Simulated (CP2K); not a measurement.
# C2H5I (iodoethane): PM3

What is the vertical singlet–triplet gap of C2H5I (iodoethane) at PM3? 

The results are computed with CP2K 2026.2.

4 further runs of the same task are left out: 2 that didn't finish, 2 set aside as unsound or not needed.

## Step 1: The structure to begin with

C2H5I has 8 atoms, charge 0, and is taken as a singlet. As SMILES, `CCI`. The shape is that of a PBE0-D4/def2-TZVP optimisation.

Bond lengths: C1–C2 1.507 Å, C2–I3 2.149 Å, C1–H4 1.095 Å, C1–H5 1.091 Å, C1–H6 1.091 Å, C2–H7 1.088 Å, C2–H8 1.088 Å. Some angles: C1–C2–I3 112.1°, C1–C2–H7 112.7°, C1–C2–H8 112.7°, I3–C2–H7 104.7°, I3–C2–H8 104.7°, C2–C1–H4 109.4°, C2–C1–H5 111.5°, C2–C1–H6 111.5°, H7–C2–H8 109.2°, H4–C1–H5 108.1°.

## Step 2: A single-point energy at PM3

Contents of mol.inp:

```
&FORCE_EVAL
  METHOD QUICKSTEP
  &DFT
    &QS
      METHOD PM3
      EPS_DEFAULT 1.0E-10
      &SE
        &COULOMB
          CUTOFF [angstrom] 50
          RC_RANGE [angstrom] 0
        &END
        &EXCHANGE
          CUTOFF [angstrom] 50
          RC_RANGE [angstrom] 0
        &END
      &END
    &END
    # cluster boundary conditions
    &POISSON
      PERIODIC NONE
      POISSON_SOLVER ANALYTIC
    &END
    # SCF settings
    &SCF
      SCF_GUESS ATOMIC
      EPS_SCF 1.0E-07
      MAX_SCF 80
      &DIAGONALIZATION
        ALGORITHM STANDARD
      &END
      &MIXING
        METHOD DIRECT_P_MIXING
        ALPHA 0.4
      &END
    &END
    # extra output
    &PRINT
      &MOMENTS
        PERIODIC F
        REFERENCE COM
        MAX_MOMENT 1
      &END
      &MO ON
        ENERGIES T
        OCCUPATION_NUMBERS T
        NDIGITS 6
        &EACH
          QS_SCF 0
        &END
        ADD_LAST NUMERIC
      &END
      &HIRSHFELD OFF
      &END
    &END
  &END
  # structure
  &SUBSYS
    &CELL
      ABC 15.6 14.6 14.1
      PERIODIC NONE
    &END
    &COORD
      C      6.961455     7.907450     6.711890
      C      7.714295     6.691350     7.185740
      I      9.577115     7.209320     8.123900
      H      6.022885     7.593620     6.242700
      H      7.536165     8.471700     5.976100
      H      6.719805     8.575570     7.539700
      H      7.990515     6.024430     6.371940
      H      7.170925     6.128720     7.941730
    &END
  &END
&END

&GLOBAL
  PROJECT mol
  RUN_TYPE ENERGY
  PRINT_LEVEL MEDIUM
&END
```

Command:

```sh
OMP_NUM_THREADS=1 cp2k.psmp -i mol.inp -o mol.out
```

Standard output, shortened:

```text
CP2K| version string:                                       CP2K version 2026.2
[...]
 GLOBAL| Method name                                                        CP2K
[...]
 GLOBAL| Run type                                                         ENERGY
[...]
                             - Atoms:                                          8
[...]
                             - Spherical basis functions:                     17
[...]
 Number of electrons:                                                         20
[...]
     1 P_Mix/Diag. 0.40E+00    0.0     0.65713536       -18.0179600703 -1.80E+01
[...]
    21 DIIS/Diag.  0.50E-07    0.0     0.00000005       -22.1622187495 -4.26E-14
  *** SCF run converged in    21 steps ***
  Core-core repulsion energy [eV]:                            946.06842642295510
  Core Hamiltonian energy [eV]:                              -961.23847545067747
  Two-electron integral energy [eV]:                        -1175.78918495377593
  Electronic energy [eV]:                                   -1549.13306792756543
  Total energy [eV]:                                         -603.06464150461022
  Atomic reference energy [eV]:                               603.36681103324611
  Heat of formation [kcal/mol]:                                 6.96819542053722
[...]
 SE_DIPOLE| Moment [Debye]          2.09515919       0.32858598       1.07205370
 SE_DIPOLE| Derivative [a.u.]       0.00000000       0.00000000       0.00000000
 ENERGY| Total FORCE_EVAL ( QS ) energy [hartree]            -22.162218749463129
[...]
```

Run time: 0.26 s. Hardware: 1 thread of Arm Neoverse V1, shared host.

## Step 3: The triplet, same level

Contents of gas.inp:

```
&GLOBAL
  PROJECT gas
  RUN_TYPE ENERGY
  PRINT_LEVEL MEDIUM
&END

&FORCE_EVAL
  METHOD QUICKSTEP
  &DFT
    MULTIPLICITY 3
    SPIN_POLARIZED T
    &QS
      METHOD PM3
      EPS_DEFAULT 1.0E-10
      &SE
        &COULOMB
          CUTOFF [angstrom] 50
          RC_RANGE [angstrom] 0
        &END
        &EXCHANGE
          CUTOFF [angstrom] 50
          RC_RANGE [angstrom] 0
        &END
      &END
    &END
    &POISSON
      PERIODIC NONE
      POISSON_SOLVER ANALYTIC
    &END
    &SCF
      SCF_GUESS ATOMIC
      EPS_SCF 1.0E-07
      MAX_SCF 80
      &DIAGONALIZATION
        ALGORITHM STANDARD
      &END
      &MIXING
        METHOD DIRECT_P_MIXING
        ALPHA 0.4
      &END
    &END
    &PRINT
      &MOMENTS
        PERIODIC F
        REFERENCE COM
        MAX_MOMENT 1
      &END
      &MO ON
        ENERGIES T
        OCCUPATION_NUMBERS T
        NDIGITS 6
        &EACH
          QS_SCF 0
        &END
        ADD_LAST NUMERIC
      &END
      &HIRSHFELD OFF
      &END
    &END
  &END
  &SUBSYS
    &CELL
      ABC 15.6 14.6 14.1
      PERIODIC NONE
    &END
    &COORD
      C      6.961455     7.907450     6.711890
      C      7.714295     6.691350     7.185740
      I      9.577115     7.209320     8.123900
      H      6.022885     7.593620     6.242700
      H      7.536165     8.471700     5.976100
      H      6.719805     8.575570     7.539700
      H      7.990515     6.024430     6.371940
      H      7.170925     6.128720     7.941730
    &END
  &END
&END
```

Command:

```sh
OMP_NUM_THREADS=1 cp2k.psmp gas.inp > gas.out
```

Standard output, shortened:

```text
CP2K| version string:                                       CP2K version 2026.2
[...]
 GLOBAL| Method name                                                        CP2K
[...]
 GLOBAL| Run type                                                         ENERGY
[...]
                             - Atoms:                                          8
[...]
                             - Spherical basis functions:                     17
[...]
 Number of electrons:                                                         11
[...]
     1 P_Mix/Diag. 0.40E+00    0.0     0.37264625       -18.0179600703 -1.80E+01
[...]
    53 DIIS/Diag.  0.45E-07    0.0     0.00000005       -22.0784710325 -1.21E-13
  *** SCF run converged in    53 steps ***
  Core-core repulsion energy [eV]:                            946.06842642295510
  Core Hamiltonian energy [eV]:                              -945.96400453979390
  Two-electron integral energy [eV]:                        -1201.78034423012946
  Electronic energy [eV]:                                   -1546.85417665485875
  Total energy [eV]:                                         -600.78575023190353
  Atomic reference energy [eV]:                               603.36681103324611
  Heat of formation [kcal/mol]:                                59.52068078221181
[...]
 SE_DIPOLE| Moment [Debye]         -1.58587476      -0.26066216      -0.81065724
 SE_DIPOLE| Derivative [a.u.]       0.00000000       0.00000000       0.00000000
 ENERGY| Total FORCE_EVAL ( QS ) energy [hartree]            -22.078471032525254
[...]
```

Run time: 0.36 s. Hardware: 1 thread of Arm Neoverse V1, shared host.

## Step 4: What came out

At PM3:

| quantity | value |
| --- | --- |
| singlet: total energy | -22.16222 Eh |
| singlet: dipole moment | 2.38 D |
| singlet: HOMO energy | -9.42 eV |
| singlet: heat of formation | 7.0 kcal/mol |
| triplet: total energy | -22.07847 Eh |
| triplet: dipole moment | 1.80 D |
| triplet: HOMO energy (highest over α and β) | -7.32 eV |
| triplet: heat of formation | 59.5 kcal/mol |
| vertical energy of the triplet above the singlet | 2.279 eV |

At this shape the triplet lies 2.28 eV (53 kcal/mol) above the singlet.
